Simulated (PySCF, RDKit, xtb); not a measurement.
**Si2HBr: from the formula to a structure**

Given the formula Si2HBr and nothing else, which arrangement of the atoms is the most stable in the gas at 298.15 K, and what are its properties?

The funnel: GFN2-xTB relaxations, single points with a density functional, relaxations at B3LYP-D3(BJ)/def2-SVP, harmonic vibrations (at GFN2-xTB), and a last energy at a higher level. All values are calculated.

1 further run of the same task is left out (set aside as unsound or not needed).

### Step 1. Drawing up candidates

A program enumerates the bonding patterns with one Lewis structure each (two rings at most, one unusual centre or charged pair), with their diastereomers. O–O, O–halogen and N–halogen bonds and N–N–N chains are not drawn. That gives 3 candidates.

```csv
label,SMILES,spin
c425,[Si]=[SiH]Br,singlet
c533,[SiH]#[Si]Br,singlet
c908,[Si]=[SiH]Br,triplet
```

Candidates are built by distance geometry, with a force field where one applies, in up to four conformers (letters a to d). 6 starts with atoms placed at random are added, to find patterns that the rules miss.

### Step 2. First filter: tight binding

All 10 starts are relaxed the same way. One of them, c908a (enumerated, embedded by distance geometry and MMFF94), in full:

File start.xyz:

```xyz
4
c908a
Br     0.820855    -2.565627     2.136322
Si    -1.573932    -1.275920    -0.415693
Si     0.277756    -0.775740     0.921900
H     -0.065601     0.338245     1.844919
```

Started as:

```
$ xtb start.xyz --gfn 2 --opt --uhf 2
```

Log, cut to the lines that bear on the results:

```text
* xtb version 6.7.1
[...]
          :  # basis functions                  31          :
[...]
          :  # electrons                        16          :
[...]
          :  Hamiltonian                  GFN2-xTB          :
[...]
          :  net charge                          0          :
          :  unpaired electrons                  2          :
[...]
   *** convergence criteria satisfied after 19 iterations ***
[...]
   *** GEOMETRY OPTIMIZATION CONVERGED AFTER 11 ITERATIONS ***
[...]
   *** convergence criteria satisfied after 3 iterations ***
[...]
         ::                     SUMMARY                     ::
         :::::::::::::::::::::::::::::::::::::::::::::::::::::
         :: total energy              -7.986820850272 Eh    ::
         :: gradient norm              0.000339575392 Eh/a0 ::
         :: HOMO-LUMO gap              1.182682830310 eV    ::
         ::.................................................::
         :: SCC energy                -8.013704778135 Eh    ::
         :: -> isotropic ES            0.024719448537 Eh    ::
         :: -> anisotropic ES         -0.007950856103 Eh    ::
         :: -> anisotropic XC         -0.025180500406 Eh    ::
         :: -> dispersion             -0.003449545324 Eh    ::
         :: repulsion energy           0.026883927863 Eh    ::
         :: add. restraining           0.000000000000 Eh    ::
         :: total charge               0.000000000000 e     ::
         :::::::::::::::::::::::::::::::::::::::::::::::::::::
[...]
         9        1.0000           -0.2748805              -7.4799 (HOMO)
        10                         -0.2314177              -6.2972 (LUMO)
[...]
          | TOTAL ENERGY               -7.986820850272 Eh   |
          | GRADIENT NORM               0.000339575392 Eh/α |
          | HOMO-LUMO GAP               1.182682830310 eV   |
           -------------------------------------------------
[...]
```

### Step 3. What the search left

10 of the 10 relaxations converged; the search merged 7 into others by its test of bonds and energy. 3 distinct structures remain:

```csv
label,start,SMILES after,spin,energy (kcal/mol)
c425a,drawn and random,[Si]=[SiH]Br,singlet,0.0
c934,random and drawn,[SiH][Si][Br] ‡,singlet,9.5
c908a,drawn,[Si]=[SiH]Br,triplet,14.9
```

‡ marks the bonded skeleton alone, with all bonds drawn single: no Lewis structure was assigned that passes a check against the bond lengths.

GFN2-xTB has no spin polarisation, so it can't rank spin states and is rough for open shells.

### Step 4. Screening with a density functional

A choice of the minima (the low ones first, few conformers of a pattern, up to a cap) and the lowest that fell apart get a single point at r2SCAN-D4/def2-SVP on the tight-binding geometry, and one at HF/STO-3G for comparison. Some singlets are also tried as triplets at the same geometry (label ending in t). The first, c425a:

File run.py:

```python
from pyscf import gto, dft

system = gto.M(
    atom=[
    ('Br', (0.672404, -2.515499, 1.995020)),
    ('Si', (-1.369954, -1.569715, -0.506411)),
    ('Si', (-0.237719, -0.534054, 1.042744)),
    ('H', (0.432718, 0.375920, 1.990865)),
],
    basis='def2-svp',
    max_memory=3720,
    verbose=3,
)

myscf = dft.RKS(system, xc='r2scan')
myscf = myscf.density_fit(auxbasis='def2-universal-jkfit')
myscf.grids.level = 3
myscf.conv_tol = 1e-09
myscf.disp = 'd4'
myscf.max_cycle = 100
myscf.kernel()
if not myscf.converged:
    myscf = myscf.newton().run(myscf.mo_coeff, myscf.mo_occ)

energy = myscf.e_tot
print('E(%s) = %.9f' % ('R2SCAN', energy))
```

Started as:

```
$ OMP_NUM_THREADS=2 python run.py
```

Log:

```text
converged SCF energy = -3153.11755653205
E(R2SCAN) = -3153.117556532
```

It took 10 s on 2 threads of Arm Neoverse V1, shared host; peak memory 0.34 GiB.

Relative energies in kcal/mol, each column from its lowest structure that stays in one piece:

```
label           SMILES     spin  GFN2-xTB  HF/STO-3G  r2SCAN-D4/def2-SVP
c425a     [Si]=[SiH]Br  singlet       0.0       29.2                 0.0
c908a     [Si]=[SiH]Br  triplet      14.9       11.9                 1.1
 c934  [SiH][Si][Br] ‡  singlet       9.5        0.0                 1.7
c934t  [SiH][Si][Br] ‡  triplet         –          –                12.6
```

‡ marks the bonded skeleton alone, with all bonds drawn single: no Lewis structure was assigned that passes a check against the bond lengths.

### Step 5. Third filter: density-functional geometries

4 candidates are relaxed at B3LYP-D3(BJ)/def2-SVP (chosen among the lowest in one piece, with other spins of them). The first, c425a:

File input.py:

```python
from pyscf import gto, dft
from pyscf.geomopt.geometric_solver import kernel as optimise

mol = gto.M(
    atom=[
    ('Br', (0.672404, -2.515499, 1.995020)),
    ('Si', (-1.369954, -1.569715, -0.506411)),
    ('Si', (-0.237719, -0.534054, 1.042744)),
    ('H', (0.432718, 0.375920, 1.990865)),
],
    charge=0,
    max_memory=3720,
    basis='def2-svp',
    verbose=3,
)

calc0 = dft.RKS(mol, xc='b3lyp')
calc0 = calc0.density_fit(auxbasis='def2-universal-jkfit')
calc0.conv_tol = 1e-09
calc0.disp = 'd3bj'
calc0.max_cycle = 100
calc0.grids.level = 3
converged, mol_eq = optimise(calc0, maxsteps=120, convergence_set='GAU')
print('converged:', converged)
print(mol_eq.tostring())

calc0.reset(mol_eq)
mol = mol_eq
calc0.kernel()
if not calc0.converged:
    calc0 = calc0.newton().run(calc0.mo_coeff, calc0.mo_occ)
e_tot = calc0.e_tot
print('E(%s) = %.9f' % ('B3LYP', e_tot))
```

Started as:

```
$ OMP_NUM_THREADS=2 python input.py
```

Log:

```text
#|     Arguments passed to driver run_optimizer():      |#
convergence_set           GAU
maxiter                   120
----------------------------------------------------------
Custom engine selected.
Bonds will be generated from interatomic distances less than 1.20 times sum of covalent radii
12 internal coordinates being used (instead of 12 Cartesians)
Internal coordinate system (atoms numbered from 1):
Distance 1-3
Distance 2-3
Distance 3-4
Angle 1-3-4
LinearAngleX 2-3-4
LinearAngleY 2-3-4
Out-of-Plane 3-1-2-4
Translation-X 1-4
Translation-Y 1-4
Translation-Z 1-4
Rotation-A 1-4
Rotation-B 1-4
Rotation-C 1-4
> ===== Optimization Info: ====
> Job type: Energy minimization
> Maximum number of optimization cycles: 120
> Initial / maximum trust radius (Angstrom): 0.100 / 0.300
> Convergence Criteria:
> Will converge when all 5 criteria are reached:
>  |Delta-E| < 1.00e-06
>  RMS-Grad  < 3.00e-04
>  Max-Grad  < 4.50e-04
>  RMS-Disp  < 1.20e-03
>  Max-Disp  < 1.80e-03
> === End Optimization Info ===

Geometry optimization cycle 1
Cartesian coordinates (Angstrom)
 Atom        New coordinates             dX        dY        dZ
  Br   0.672404  -2.515499   1.995020    0.000000  0.000000  0.000000
  Si  -1.369954  -1.569715  -0.506411    0.000000  0.000000  0.000000
  Si  -0.237719  -0.534054   1.042744    0.000000  0.000000  0.000000
   H   0.432718   0.375920   1.990865    0.000000  0.000000  0.000000

WARN: Mole.unit (angstrom) is changed to Bohr

converged SCF energy = -3153.25331611608
--------------- DFRKS_Scanner gradients ---------------
         x                y                z
0 Br     0.0095488430    -0.0068636247     0.0114241183
1 Si     0.0004845017     0.0019776146     0.0008019510
2 Si    -0.0126519853     0.0176011920    -0.0142618926
3 H     0.0026224090    -0.0126951698     0.0020180657
----------------------------------------------
cycle 1: E = -3153.25331612  dE = -3153.25  norm(grad) = 0.0334512
Step    0 : Gradient = 1.673e-02/2.595e-02 (rms/max) Energy = -3153.2533161161
Hessian Eigenvalues: 4.99939e-02 5.00000e-02 5.00000e-02 ... 1.60000e-01 1.79971e-01 2.00544e-01

Geometry optimization cycle 2
Cartesian coordinates (Angstrom)
 Atom        New coordinates             dX        dY        dZ
  Br   0.592268  -2.556835   1.888668   -0.080136 -0.041336 -0.106352
  Si  -1.309205  -1.640351  -0.437465    0.060749 -0.070636  0.068946
  Si  -0.218925  -0.502316   1.072948    0.018794  0.031738  0.030204
   H   0.433277   0.455968   1.998232    0.000559  0.080048  0.007367
converged SCF energy = -3153.25755896612
--------------- DFRKS_Scanner gradients ---------------
         x                y                z
0 Br     0.0051921350    -0.0038459078     0.0061735296
1 Si    -0.0010065544     0.0000431942    -0.0013066901
2 Si    -0.0060870130     0.0107113523    -0.0065627763
3 H     0.0019151785    -0.0069040637     0.0016978468
----------------------------------------------
cycle 2: E = -3153.25755897  dE = -0.00424285  norm(grad) = 0.0182114
Step    1 : Displace = 1.020e-01/1.394e-01 (rms/max) Trust = 1.000e-01 (=) Grad = 9.106e-03/1.396e-02 (rms/max) E (change) = -3153.2575589661 (-4.243e-03) Quality = 1.049
Hessian Eigenvalues: 4.99939e-02 4.99999e-02 5.00000e-02 ... 1.60542e-01 1.80319e-01 2.09272e-01

Geometry optimization cycle 3
Cartesian coordinates (Angstrom)
 Atom        New coordinates             dX        dY        dZ
  Br   0.478064  -2.603057   1.738358   -0.114204 -0.046222 -0.150310
  Si  -1.215560  -1.731666  -0.328965    0.093645 -0.091315  0.108500
  Si  -0.196158  -0.462294   1.110182    0.022767  0.040022  0.037235
   H   0.430205   0.553768   2.002131   -0.003072  0.097800  0.003899
converged SCF energy = -3153.25872542347
--------------- DFRKS_Scanner gradients ---------------
         x                y                z
0 Br    -0.0035778689     0.0059287470    -0.0039297322
1 Si     0.0012994609    -0.0023185220     0.0013923697
2 Si     0.0020716261    -0.0033844234     0.0023180665
3 H     0.0002004086    -0.0002158773     0.0002127735
----------------------------------------------
cycle 3: E = -3153.25872542  dE = -0.00116646  norm(grad) = 0.0096772
Step    2 : Displace = 1.412e-01/1.945e-01 (rms/max) Trust = 1.414e-01 (+) Grad = 4.839e-03/7.962e-03 (rms/max) E (change) = -3153.2587254235 (-1.166e-03) Quality = 0.522
Hessian Eigenvalues: 4.99942e-02 4.99999e-02 5.00000e-02 ... 1.79974e-01 2.05177e-01 2.83033e-01

Geometry optimization cycle 4
Cartesian coordinates (Angstrom)
 Atom        New coordinates             dX        dY        dZ
  Br   0.530410  -2.604849   1.805387    0.052346 -0.001793  0.067029
  Si  -1.256804  -1.683838  -0.375858   -0.041244  0.047828 -0.046893
  Si  -0.199141  -0.488731   1.101659   -0.002983 -0.026437 -0.008523
   H   0.422294   0.533749   1.990862   -0.007911 -0.020019 -0.011268
converged SCF energy = -3153.25924169272
--------------- DFRKS_Scanner gradients ---------------
         x                y                z
0 Br     0.0009574921    -0.0012678369     0.0010705648
1 Si     0.0001819614    -0.0003759783     0.0001697473
2 Si    -0.0021345651     0.0028577799    -0.0023488402
3 H     0.0009830464    -0.0012080415     0.0010920490
----------------------------------------------
cycle 4: E = -3153.25924169  dE = -0.000516269  norm(grad) = 0.00507269
Step    3 : Displace = 6.080e-02/8.371e-02 (rms/max) Trust = 1.414e-01 (=) Grad = 2.536e-03/4.271e-03 (rms/max) E (change) = -3153.2592416927 (-5.163e-04) Quality = 0.853
Hessian Eigenvalues: 4.99942e-02 4.99993e-02 5.00000e-02 ... 1.79993e-01 2.04381e-01 3.38435e-01

[... 7 lines left out ...]
converged SCF energy = -3153.2593316669
[... 18 lines left out ...]
converged SCF energy = -3153.25954582269
[... 18 lines left out ...]
converged SCF energy = -3153.25962035356
[... 18 lines left out ...]
converged SCF energy = -3153.25974786337
[... 18 lines left out ...]
converged SCF energy = -3153.25998793228
[... 18 lines left out ...]
converged SCF energy = -3153.25836313698
[... 12 lines left out ...]
Geometry optimization cycle 11
Cartesian coordinates (Angstrom)
 Atom        New coordinates             dX        dY        dZ
  Br   0.828140  -2.557789   2.188934   -0.093378 -0.039376 -0.121421
  Si  -1.453557  -1.289249  -0.572970    0.035987 -0.158030  0.025017
  Si  -0.120896  -0.848453   1.146801   -0.017934  0.133194 -0.003994
   H   0.266223   0.443116   1.785701    0.067635  0.067129  0.091466
converged SCF energy = -3153.26003471722
--------------- DFRKS_Scanner gradients ---------------
         x                y                z
0 Br    -0.0036773215     0.0065397490    -0.0039874389
1 Si    -0.0010291608    -0.0002659237    -0.0011979922
2 Si     0.0048704616    -0.0063812297     0.0051783508
3 H    -0.0001405507     0.0001041484     0.0000054991
----------------------------------------------
cycle 11: E = -3153.26003472  dE = -0.00167158  norm(grad) = 0.0128858
Step   10 : Displace = 1.521e-01/1.872e-01 (rms/max) Trust = 1.491e-01 (x) Grad = 6.443e-03/9.553e-03 (rms/max) E (change) = -3153.2600347172 (-4.678e-05) Quality = 0.180
Hessian Eigenvalues: 1.74273e-02 4.99642e-02 5.00000e-02 ... 1.75924e-01 1.90270e-01 2.26183e-01

Geometry optimization cycle 12
Cartesian coordinates (Angstrom)
 Atom        New coordinates             dX        dY        dZ
  Br   0.790281  -2.573738   2.138644   -0.037859 -0.015949 -0.050290
  Si  -1.438431  -1.361212  -0.562666    0.015126 -0.071963  0.010303
  Si  -0.139616  -0.778741   1.133415   -0.018720  0.069712 -0.013386
   H   0.302802   0.462983   1.834085    0.036580  0.019867  0.048384
converged SCF energy = -3153.26022756075
--------------- DFRKS_Scanner gradients ---------------
         x                y                z
0 Br     0.0007239631    -0.0005797955     0.0009045911
1 Si    -0.0007236835    -0.0005754496    -0.0008990230
2 Si    -0.0008265648     0.0012580131    -0.0012007635
3 H     0.0008294678    -0.0001278477     0.0011703877
----------------------------------------------
cycle 12: E = -3153.26022756  dE = -0.000192844  norm(grad) = 0.00302051
Step   11 : Displace = 6.913e-02/8.014e-02 (rms/max) Trust = 7.457e-02 (-) Grad = 1.510e-03/1.926e-03 (rms/max) E (change) = -3153.2602275607 (-1.928e-04) Quality = 0.526
Hessian Eigenvalues: 2.19130e-02 4.99726e-02 4.99997e-02 ... 1.67730e-01 1.81499e-01 2.16762e-01

Geometry optimization cycle 13
Cartesian coordinates (Angstrom)
 Atom        New coordinates             dX        dY        dZ
  Br   0.798850  -2.579831   2.148876    0.008569 -0.006093  0.010232
  Si  -1.437403  -1.339642  -0.558868    0.001028  0.021569  0.003799
  Si  -0.132170  -0.797204   1.141802    0.007446 -0.018463  0.008387
   H   0.286875   0.466359   1.813870   -0.015927  0.003376 -0.020215
converged SCF energy = -3153.26030466194
--------------- DFRKS_Scanner gradients ---------------
         x                y                z
0 Br    -0.0001912337     0.0001979136    -0.0001907835
1 Si    -0.0001012345    -0.0001611327    -0.0000696409
2 Si     0.0002858049    -0.0000976949     0.0001065180
3 H     0.0000092488     0.0000345549     0.0001308512
----------------------------------------------
cycle 13: E = -3153.26030466  dE = -7.71012e-05  norm(grad) = 0.000523619
Step   12 : Displace = 2.140e-02/2.577e-02 (rms/max) Trust = 7.457e-02 (=) Grad = 2.618e-04/3.349e-04 (rms/max) E (change) = -3153.2603046619 (-7.710e-05) Quality = 1.113
Hessian Eigenvalues: 1.63817e-02 4.99835e-02 4.99898e-02 ... 1.71795e-01 1.80688e-01 2.16719e-01

Geometry optimization cycle 14
Cartesian coordinates (Angstrom)
 Atom        New coordinates             dX        dY        dZ
  Br   0.814705  -2.576431   2.168727    0.015854  0.003400  0.019851
  Si  -1.444950  -1.317345  -0.565518   -0.007547  0.022297 -0.006650
  Si  -0.131081  -0.814390   1.142611    0.001089 -0.017187  0.000809
   H   0.278211   0.458960   1.802014   -0.008664 -0.007399 -0.011856
converged SCF energy = -3153.26031217568
--------------- DFRKS_Scanner gradients ---------------
         x                y                z
0 Br    -0.0000755829     0.0001253649    -0.0000583108
1 Si    -0.0001593063    -0.0000346086    -0.0001338651
2 Si     0.0002993085    -0.0001025527     0.0001462305
3 H    -0.0000544688    -0.0000102797     0.0000327371
----------------------------------------------
cycle 14: E = -3153.26031218  dE = -7.51374e-06  norm(grad) = 0.000441538
Step   13 : Displace = 2.130e-02/2.595e-02 (rms/max) Trust = 1.055e-01 (+) Grad = 2.208e-04/3.485e-04 (rms/max) E (change) = -3153.2603121757 (-7.514e-06) Quality = 0.959
Hessian Eigenvalues: 2.08149e-02 4.99014e-02 4.99931e-02 ... 1.67616e-01 1.80265e-01 2.09203e-01

Geometry optimization cycle 15
Cartesian coordinates (Angstrom)
 Atom        New coordinates             dX        dY        dZ
  Br   0.812141  -2.577111   2.165293   -0.002564 -0.000679 -0.003434
  Si  -1.443324  -1.321069  -0.564014    0.001626 -0.003723  0.001504
  Si  -0.132124  -0.810946   1.142976   -0.001043  0.003444  0.000365
   H   0.279671   0.460774   1.803867    0.001460  0.001814  0.001853
converged SCF energy = -3153.26031272457
--------------- DFRKS_Scanner gradients ---------------
         x                y                z
0 Br    -0.0000237818     0.0000096357    -0.0000116718
1 Si    -0.0000520732    -0.0000160747    -0.0000089239
2 Si     0.0001268796    -0.0000089291    -0.0000254766
3 H    -0.0000427275    -0.0000081047     0.0000311296
----------------------------------------------
cycle 15: E = -3153.26031272  dE = -5.48894e-07  norm(grad) = 0.000153401
Step   14 : Displace = 3.846e-03/4.702e-03 (rms/max) Trust = 1.491e-01 (+) Grad = 7.670e-05/1.297e-04 (rms/max) E (change) = -3153.2603127246 (-5.489e-07) Quality = 0.866
Hessian Eigenvalues: 2.26673e-02 4.73485e-02 4.99927e-02 ... 1.71186e-01 1.80267e-01 2.07081e-01

Geometry optimization cycle 16
Cartesian coordinates (Angstrom)
 Atom        New coordinates             dX        dY        dZ
  Br   0.812064  -2.576773   2.165122   -0.000077  0.000338 -0.000171
  Si  -1.442988  -1.321247  -0.563693    0.000336 -0.000178  0.000321
  Si  -0.133091  -0.810263   1.143669   -0.000968  0.000683  0.000693
   H   0.279835   0.461400   1.803926    0.000164  0.000626  0.000059
converged SCF energy = -3153.26031289199
--------------- DFRKS_Scanner gradients ---------------
         x                y                z
0 Br     0.0000033518    -0.0000297118     0.0000076186
1 Si     0.0000007890     0.0000019207     0.0000442377
2 Si     0.0000379406     0.0000197267    -0.0000861675
3 H    -0.0000340401    -0.0000153482     0.0000193548
----------------------------------------------
cycle 16: E = -3153.26031289  dE = -1.6742e-07  norm(grad) = 0.00011805
Step   15 : Displace = 6.706e-04/9.926e-04 (rms/max) Trust = 2.109e-01 (+) Grad = 5.902e-05/9.619e-05 (rms/max) E (change) = -3153.2603128920 (-1.674e-07) Quality = 1.060
Hessian Eigenvalues: 2.26673e-02 4.73485e-02 4.99927e-02 ... 1.71186e-01 1.80267e-01 2.07081e-01
Converged! =D

converged: True
Br          0.81206439       -2.57677292        2.16512215
Si         -1.44298847       -1.32124700       -0.56369324
Si         -0.13309144       -0.81026284        1.14366908
H           0.27983469        0.46140011        1.80392638
converged SCF energy = -3153.26031289359
E(B3LYP) = -3153.260312894
```

Wall time 69 s (2 threads of Arm Neoverse V1, shared host); peak memory 0.73 GiB.

Energy change by step (eV): 0.0000, -0.1155, -0.1472, -0.1612, -0.1637, -0.1695, -0.1715, -0.1750, -0.1815, -0.1373, -0.1828, -0.1881, -0.1902, -0.1904, -0.1904, -0.1904.

After the run. Bond lengths: Br1–Si3 2.249 Å, Si2–Si3 2.212 Å, Si3–H4 1.491 Å. Angles: Br1–Si3–Si2 114.7°, Br1–Si3–H4 110.6°, Si2–Si3–H4 134.7°.

(Part 1 of 3 ends here.)
